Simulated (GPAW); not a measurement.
# Sn4O in GPAW: notebook

Runs on Sn4O. Level: PBE+D3(BJ). Tasks: single point.

All numbers are computed with GPAW 26.7.0; they aren't measurements. Logs are shortened: lines on timing, memory, paths and dates and some standing lists are left out, and cuts for length are marked. The log counts tension as positive stress, the text compression.

**1. The cell of the first run**

The cell holds a slab with vacuum, 15 atoms: a = 9.180 Å, b = 6.491 Å, c = 23.562 Å, α = 90.00°, β = 90.00°, γ = 90.00°.

**2. Single point, PBE+D3(BJ)**

The input, run.py:

```python
import numpy as np
from ase import Atoms
from ase.calculators.mixing import SumCalculator
from ase.dft.bandgap import bandgap
from ase.io import write
from dftd3.ase import DFTD3
from gpaw import GPAW, PW

atoms = Atoms(['Sn', 'Sn', 'Sn', 'Sn', 'Sn', 'Sn', 'Sn', 'Sn', 'Sn', 'Sn', 'Sn', 'Sn', 'O', 'O', 'O'],
              cell=[[9.1799430761, 0.0, 0.0],
                    [0.0, 6.4912, 0.0],
                    [0.0, 0.0, 23.561971538]],
              scaled_positions=[[0.25, 0.0, 0.2852053356],
                                [0.75, 0.0, 0.2852053356],
                                [0.5, 0.25, 0.2852053356],
                                [0.0, 0.25, 0.2852053356],
                                [0.5, 0.5, 0.3826074467],
                                [0.0, 0.5, 0.3826074467],
                                [0.75, 0.75, 0.3826074467],
                                [0.25, 0.75, 0.3826074467],
                                [0.75, 0.0, 0.4800095578],
                                [0.25, 0.0, 0.4800095578],
                                [0.0, 0.25, 0.4800095578],
                                [0.5, 0.25, 0.4800095578],
                                [0.5, 0.25, 0.6735417498],
                                [0.4682889486, 0.454196976, 0.6773275111],
                                [0.5249906112, 0.5602138008, 0.7147946644]],
              pbc=True)
atoms.pbc = (True, True, False)

calc = GPAW(mode=PW(600),
            xc='PBE',
            kpts={'size': (2, 3, 1), 'gamma': True},
            occupations={'name': 'fermi-dirac', 'width': 0.05},
            nbands=136,
            convergence={'density': 1e-05, 'energy': 1e-05},
            maxiter=150,
            poissonsolver={'dipolelayer': 'xy'},
            txt='gpaw.txt')
atoms.calc = SumCalculator([calc, DFTD3(method='pbe', damping='d3bj')])
energy = atoms.get_potential_energy()
forces = atoms.get_forces()
calc.write('gs.gpw')
write('result.traj', atoms)
print(f'Energy: {energy:.6f} eV')
print('Forces (eV/A):')
print(forces.round(4))
print('Fermi level:', round(calc.get_fermi_level(), 4), 'eV')
print(f'Gap: {bandgap(calc)[0]:.4f} eV, direct: {bandgap(calc, direct=True)[0]:.4f} eV')

v = calc.get_electrostatic_potential().mean(axis=(0, 1))
z = np.arange(len(v)) * atoms.cell[2, 2] / len(v)
ef = calc.get_fermi_level()
np.savetxt('planar.dat', np.c_[z, v], fmt='%.4f')
below, above = np.interp([1.5, atoms.cell[2, 2] - 1.5], z, v) - ef
print(f'Work functions: bottom {below:.4f} eV, top {above:.4f} eV')
print('Dipole moment:', *calc.get_dipole_moment().round(5), 'e A')
```

Potentials or basis: GPAW PAW data sets (gpaw-data 1.2.1), pw.

On the command line:

```
> OMP_NUM_THREADS=1 python run.py
```

gpaw.txt:

```text
__  _  _
 | _ |_)|_||  |
 |__||  | ||/\| - 26.7.0

Input parameters:
  mode=PW(ecut=600.0),
  convergence={'density': 1e-05, 'energy': 1e-05},
  kpts=MonkhorstPack(size=(2, 3, 1), gamma=True),
  maxiter=150,
  nbands=136,
  occupations=Occupations(name='fermi-dirac', width=0.05),
  poissonsolver=PoissonSolver(dipolelayer='xy'),
  xc=XC(name='PBE')

Diagonalizing LCAO Hamiltonian
Converting LCAO to pw mode
     .----------------------.
    /|                      |
   / |                      |
  /  |                      |
 *   |                      |
 |   |                      |
 |   |                      |
 |   |                      |
 |   |                      |
 |   |                      |
 |   |         O            |
 |   |                      |
 |   |       OO             |
 |   |                      |
 |   |                      |
 |   |                      |
 |   |                      |
 |   |                      |
 |Sn |       Sn             |
 |   | Sn Sn      Sn Sn     |
 | Sn|        Sn            |
 |   |                      |
 |   |                      |
 |   |                      |
 |Sn |       Sn             |
 |   | Sn         Sn        |
 |   |                      |
 |   |                      |
 |   |                      |
 |   .----------------------.
 |  /                      /
 | /                      /
 |/                      /
 *----------------------*

Atoms  # Å, Bohr magnetons
|    | symbol |        x |        y |         z |    initial magnetic moments |
|----|--------|----------|----------|-----------|-----------------------------|
|  0 |     Sn | 2.294986 | 0.000000 |  6.720000 | ( 0.0000,  0.0000,  0.0000) |
|  1 |     Sn | 6.884957 | 0.000000 |  6.720000 | ( 0.0000,  0.0000,  0.0000) |
|  2 |     Sn | 4.589972 | 1.622800 |  6.720000 | ( 0.0000,  0.0000,  0.0000) |
|  3 |     Sn | 0.000000 | 1.622800 |  6.720000 | ( 0.0000,  0.0000,  0.0000) |
|  4 |     Sn | 4.589972 | 3.245600 |  9.014986 | ( 0.0000,  0.0000,  0.0000) |
|  5 |     Sn | 0.000000 | 3.245600 |  9.014986 | ( 0.0000,  0.0000,  0.0000) |
|  6 |     Sn | 6.884957 | 4.868400 |  9.014986 | ( 0.0000,  0.0000,  0.0000) |
|  7 |     Sn | 2.294986 | 4.868400 |  9.014986 | ( 0.0000,  0.0000,  0.0000) |
|  8 |     Sn | 6.884957 | 0.000000 | 11.309972 | ( 0.0000,  0.0000,  0.0000) |
|  9 |     Sn | 2.294986 | 0.000000 | 11.309972 | ( 0.0000,  0.0000,  0.0000) |
| 10 |     Sn | 0.000000 | 1.622800 | 11.309972 | ( 0.0000,  0.0000,  0.0000) |
| 11 |     Sn | 4.589972 | 1.622800 | 11.309972 | ( 0.0000,  0.0000,  0.0000) |
| 12 |      O | 4.589972 | 1.622800 | 15.869972 | ( 0.0000,  0.0000,  0.0000) |
| 13 |      O | 4.298866 | 2.948283 | 15.959172 | ( 0.0000,  0.0000,  0.0000) |
| 14 |      O | 4.819384 | 3.636460 | 16.841972 | ( 0.0000,  0.0000,  0.0000) |

Unit cell  # Å
| periodic |        x |        y |         z |   lengths |    angles |
|----------|----------|----------|-----------|-----------|-----------|
|      yes | 9.179943 | 0.000000 |  0.000000 |  9.179943 | 90.000000 |
|      yes | 0.000000 | 6.491200 |  0.000000 |  6.491200 | 90.000000 |
|       no | 0.000000 | 0.000000 | 23.561972 | 23.561972 | 90.000000 |

Number of symmetries: 1
Symmetry operations  # r_c * U_cc + t_c -> r_c
|   | kind |            matrix            |
|---|------|------------------------------|
| 0 |  E   |  1, 0, 0,  0, 1, 0,  0, 0, 1 |

BZ-sampling:
  Number of BZ points: 6
  Number of IBZ points: 4

  Monkhorst-Pack size: [2, 3, 1]
  Monkhorst-Pack shift: [0.25, 0.0, 0.0]

K-points  # in reciprocal-cell coordinates
|   |                                coordinates |     weight |
|---|--------------------------------------------|------------|
| 0 | (  0.00000000,   0.00000000,   0.00000000) | 0.16666667 |
| 1 | (  0.00000000,   0.33333333,   0.00000000) | 0.33333333 |
| 2 | (  0.50000000,   0.00000000,   0.00000000) | 0.16666667 |
| 3 | (  0.50000000,   0.33333333,   0.00000000) | 0.33333333 |

Plane wave coefficients: 46888
Cutoff: 600.0 eV

Spin-components: 1 (collinear spins)
Bands:           136
Projectors:      87
Spin-degeneracy: 2
Datatype:        complex128

Parallelization:
  kpt:    1
  domain: 1
  band:   1

Density:
  Valence electrons: 186.0
  Components: 1
  Grid points: [ 54  40 135]
  Charge: 0.0  # |e|

Potential:
  Grid points: [ 54  40 135]

species:
  Sn:
    name:    Tin
    Z:       50.0
    valence: 14
    core:    36
    charge:  0.0  # [|e|]
    compensation charges:
      type: gauss
      rc: 0.38  # [Å]
      lmax: 2
    cutoffs:
      filter: 2.23  # [Å]
      core: 2.35  # [Å]
    projectors
    | kind |    occ | energy [eV] | rcut [Å] |
    |------|--------|-------------|----------|
    |   5s |  2.000 |     -10.538 |    1.201 |
    |   5p |  2.000 |      -3.696 |    1.270 |
    |   4d | 10.000 |     -25.845 |    1.185 |
    |    s |        |      16.674 |    1.201 |
    |    p |        |      23.515 |    1.270 |
    |    d |        |       1.367 |    1.185 |

    Using partial waves for Sn as LCAO basis

  O:
    name:    Oxygen
    Z:       8.0
    valence: 6
    core:    2
    charge:  0.0  # [|e|]
    compensation charges:
      type: gauss
      rc: 0.21  # [Å]
      lmax: 2
    cutoffs:
      filter: 1.17  # [Å]
      core: 0.83  # [Å]
    projectors
    | kind |    occ | energy [eV] | rcut [Å] |
    |------|--------|-------------|----------|
    |   2s |  2.000 |     -23.961 |    0.688 |
    |   2p |  4.000 |      -9.029 |    0.598 |
    |    s |        |       3.251 |    0.688 |
    |    p |        |      18.182 |    0.598 |
    |    d |        |       0.000 |    0.619 |

    Using partial waves for O as LCAO basis

Reference energy: -2022250.876589  # eV

eigensolver:
  PPCG
  Converge bands: occupied
  niter=2

density mixing:
  MSR1-Mixer
  Pratt-step length: 0.05
  Maximum mixing coefficient: 0.75
  Old densities: 10
  SVD Regularization: 0.005
  Good broyden scale: 1.0
  Trust region scale: 1.0
  Backstep threshold: 4.0
  History deletion threshold: 6.0
  Fourier metric: weight=20.0, sigma=0.015

occupation numbers:
  Fermi-Dirac:
    width: 0.0500  # eV

<gpaw.new.pw.poisson.DipoleLayerPWPoissonSolver object>
xc functional:
  name: PBE with 2 nearest neighbor stencil

convergence criteria:
- Maximum integral of absolute [dens]ity change: 1e-05 electrons / valence electron
- Maximum [total energy] change in last 3 cyles: 1e-05 eV / valence electron
- Maximum integral of absolute [eigenst]ate change: 4e-08 eV^2 / valence electron
maximum number of iterations: 150

SCF iterations
|iter     | |      energy | eigst |  dens |
|---------|-|-------------|-------|-------|
|iter:   1| |  -59.710354 | +0.31 |       |
|iter:   2| |  -58.921645 | -1.30 | -1.32 |
|iter:   3| |  -60.550402 | -1.81 | -1.39 |
|iter:   4| |  -57.970187 | -2.20 | -1.35 |
|iter:   5| |  -57.706771 | -2.11 | -1.56 |
|iter:   6| |  -60.887294 | -1.89 | -1.65 |
|iter:   7| |  -57.376089 | -2.29 | -1.48 |
|iter:   8| |  -57.588336 | -2.73 | -2.02 |
|iter:   9| |  -57.520844 | -2.98 | -1.80 |
|iter:  10| |  -57.521072 | -3.85 | -2.32 |
|iter:  11| |  -57.501182 | -4.02 | -2.39 |
[... 5 lines left out ...]
|iter:  17| |  -57.330729 | -3.91 | -1.74 |
|iter:  18| |  -57.342030 | -4.63 | -2.79 |
|iter:  19| |  -57.344159 | -4.99 | -2.92 |
|iter:  20| |  -57.605117 | -3.55 | -2.34 |
|iter:  21| |  -57.365823 | -3.39 | -2.03 |
|iter:  22| |  -57.364632 | -4.41 | -2.30 |
|iter:  23| |  -57.352213 | -5.49 | -2.72 |
|iter:  24| |  -58.092456 | -3.72 | -2.78 |
|iter:  25| |  -57.332006 | -3.76 | -1.70 |
|iter:  26| |  -57.333026 | -4.96 | -3.62 |
|iter:  27| |  -57.332089c| -6.08 | -3.80 |
|iter:  28| |  -57.333024c| -6.58 | -3.80 |
|iter:  29| |  -57.332416c| -7.10 | -3.99 |
|iter:  30| |  -57.332672c| -7.66c| -4.31 |
|iter:  31| |  -57.332570c| -7.86c| -4.72 |
|iter:  32| |  -57.332528c| -8.15c| -4.92 |
|iter:  33| |  -57.332664c| -8.20c| -4.74 |
|iter:  34| |  -57.332603c| -8.28c| -4.50 |
|iter:  35| |  -57.332602c| -8.67c| -5.86c|

Converged in 35 steps
Energy contributions relative to reference atoms: (reference = -2022250.876589)

Energy contributions:
  Kinetic:          73.344673
  Coulomb:         -73.393853
  Zero:              0.654195
  External:          0.000000
  Xc:              -57.875039
  Entropy:          -0.125156
  Spinorbit:         0.000000
  ----------------------------
  Free energy:     -57.395180
  Extrapolated:    -57.332602

dipole moment: (-93.292548, -89.297285, -0.558547)  # |e|*Ang

Fermi level: -2.085
Eigenvalues  # (at kpt = [0.000, 0.000, 0.000])
| band index |      eig [eV] | occ [0-2] |
|------------|---------------|-----------|
|          0 |       -29.855 |     2.000 |
|        ... |               |           |
|         85 |        -3.988 |     2.000 |
|         86 |        -3.955 |     2.000 |
|         87 |        -3.597 |     2.000 |
|         88 |        -2.931 |     2.000 |
|         89 |        -2.734 |     2.000 |
|         90 |        -2.731 |     2.000 |
[... 8 lines left out ...]
|         99 |        -0.294 |     0.000 |
|        100 |        -0.120 |     0.000 |
|        ... |               |           |
|        135 |         5.333 |     0.000 |

No gap
No difference between direct/indirect transitions
vacuum-level: 3.017  # V
Workfunctions: 5.949, 4.255 eV (top, bottom)

Forces  # eV/Ang
|        x |        y |        z |
|----------|----------|----------|
| -0.00443 |  0.08866 | -0.23758 |  # Sn   0
|  0.00450 |  0.08918 | -0.23795 |  # Sn   1
|  0.00047 | -0.08635 | -0.23299 |  # Sn   2
| -0.00056 | -0.09190 | -0.24090 |  # Sn   3
|  0.00012 | -0.05683 | -0.00387 |  # Sn   4
|  0.00042 | -0.06509 |  0.00179 |  # Sn   5
| -0.00160 |  0.06353 |  0.00073 |  # Sn   6
|  0.00100 |  0.06326 |  0.00038 |  # Sn   7
|  0.00485 |  0.10796 |  0.25132 |  # Sn   8
| -0.00413 |  0.10749 |  0.25028 |  # Sn   9
| -0.00107 | -0.10662 |  0.24949 |  # Sn  10
| -0.00001 | -0.11398 |  0.26460 |  # Sn  11
| -0.06707 |  1.33999 |  0.30197 |  # O   12
| -0.64102 | -1.70147 | -1.36644 |  # O   13
|  0.70802 |  0.36114 |  0.99978 |  # O   14

# Writing to gs.gpw (mode='')
```

Run time: 19 min. Hardware: 1 thread of Intel Xeon 6975P-C (Granite Rapids), shared host; peak memory 1.4 GiB.

Results:

* Free energy: -60.0944 eV
* Largest force: 2.280 eV/Å
* Band gap on the k mesh: none (metal or under the smearing width)
* Dispersion energy per atom: -0.180 eV
* Dipole across the slab: -0.56 e·Å
* Work function of the upper face: 5.95 eV
* Work function of the lower face: 4.25 eV

Forces in eV/Å, atoms in the order of the input:
```
Sn  -0.004  0.074 -0.155
Sn   0.004  0.075 -0.156
Sn   0.000 -0.072 -0.151
Sn  -0.001 -0.077 -0.159
Sn   0.000 -0.059 -0.003
Sn   0.000 -0.067  0.002
Sn  -0.002  0.065  0.001
Sn   0.001  0.065  0.001
Sn   0.003  0.094  0.173
Sn  -0.002  0.094  0.173
Sn  -0.001 -0.092  0.170
Sn   0.000 -0.098  0.193
O   -0.067  1.338  0.290
O   -0.641 -1.702 -1.375
O    0.708  0.361  0.995
```

Levels at points of the mesh, in eV from the Fermi level:
| k point | band 90 | band 91 | band 92 | band 93 | band 94 | band 95 | band 96 | band 97 |
| --- | --- | --- | --- | --- | --- | --- | --- | --- |
| (0.00, 0.00, 0.00) | -0.65 | -0.65 | -0.44 | -0.03 | 0.12 | 0.26 | 0.26 | 0.39 |
| (0.50, 0.00, 0.00) | -0.48 | -0.47 | -0.40 | -0.40 | -0.13 | -0.12 | 0.12 | 1.01 |

Caveat: these data sets are soft for forces on short bonds.

**3. Single point, PBE+D3(BJ)**

run.py, as its differences from that of step 2:

```diff
@@ -12,17 +12,17 @@
                     [0.0, 0.0, 23.561971538]],
-              scaled_positions=[[0.25, 0.0, 0.2852053356],
-                                [0.75, 0.0, 0.2852053356],
-                                [0.5, 0.25, 0.2852053356],
-                                [0.0, 0.25, 0.2852053356],
-                                [0.5, 0.5, 0.3826074467],
-                                [0.0, 0.5, 0.3826074467],
-                                [0.75, 0.75, 0.3826074467],
-                                [0.25, 0.75, 0.3826074467],
-                                [0.75, 0.0, 0.4800095578],
-                                [0.25, 0.0, 0.4800095578],
-                                [0.0, 0.25, 0.4800095578],
-                                [0.5, 0.25, 0.4800095578],
-                                [0.5, 0.25, 0.6735417498],
-                                [0.4682889486, 0.454196976, 0.6773275111],
-                                [0.5249906112, 0.5602138008, 0.7147946644]],
+              scaled_positions=[[0.25, 0.0, 0.3340127963],
+                                [0.75, 0.0, 0.3340127963],
+                                [0.5, 0.25, 0.3340127963],
+                                [0.0, 0.25, 0.3340127963],
+                                [0.5, 0.5, 0.4314149074],
+                                [0.0, 0.5, 0.4314149074],
+                                [0.75, 0.75, 0.4314149074],
+                                [0.25, 0.75, 0.4314149074],
+                                [0.75, 0.0, 0.5288170185],
+                                [0.25, 0.0, 0.5288170185],
+                                [0.0, 0.25, 0.5288170185],
+                                [0.5, 0.25, 0.5288170185],
+                                [0.5, 0.25, 0.6247342891],
+                                [0.4682889486, 0.454196976, 0.6285200504],
+                                [0.5249906112, 0.5602138008, 0.6659872037]],
               pbc=True)
```

Potentials or basis: GPAW PAW data sets (gpaw-data 1.2.1), pw.

On the command line:

```
> OMP_NUM_THREADS=1 python run.py
```

Run time: 11 min. Hardware: 1 thread of Intel Xeon 6975P-C (Granite Rapids), shared host; peak memory 1.4 GiB.

The run converged. Its results:

```
Free energy                     : -60.7486 eV
Largest force                   : 3.569 eV/Å
Band gap on the k mesh          : none (metal or under the smearing width)
Dispersion energy per atom      : -0.184 eV
Dipole across the slab          : -0.41 e·Å
Work function of the upper face : 5.50 eV
Work function of the lower face : 4.26 eV
```

Forces in eV/Å, atoms in the order of the input:
```
Sn  -0.076  0.011 -0.050
Sn   0.054  0.019 -0.034
Sn   0.010  0.175 -0.217
Sn   0.001 -0.068 -0.265
Sn  -0.007  0.134 -0.199
Sn  -0.003 -0.118 -0.001
Sn   0.025  0.131  0.052
Sn  -0.032  0.132  0.072
Sn   0.172 -0.056  0.156
Sn  -0.163 -0.068  0.073
Sn   0.010 -0.058  0.248
Sn  -0.042 -0.825  0.381
O    1.013 -2.000 -0.255
O   -2.317  1.863 -1.975
O    1.351  0.729  2.016
```

Levels at points of the mesh, in eV from the Fermi level:
```csv
k point,band 89,band 90,band 91,band 92,band 93,band 94,band 95,band 96,band 97,band 98
"(0.00, 0.00, 0.00)",-0.85,-0.67,-0.52,-0.24,-0.09,0.07,0.26,0.41,0.68,1.32
"(0.50, 0.00, 0.00)",-1.67,-0.47,-0.44,-0.39,-0.33,-0.14,0.05,0.23,1.03,1.53
```

Caveat: these data sets are soft for forces on short bonds.
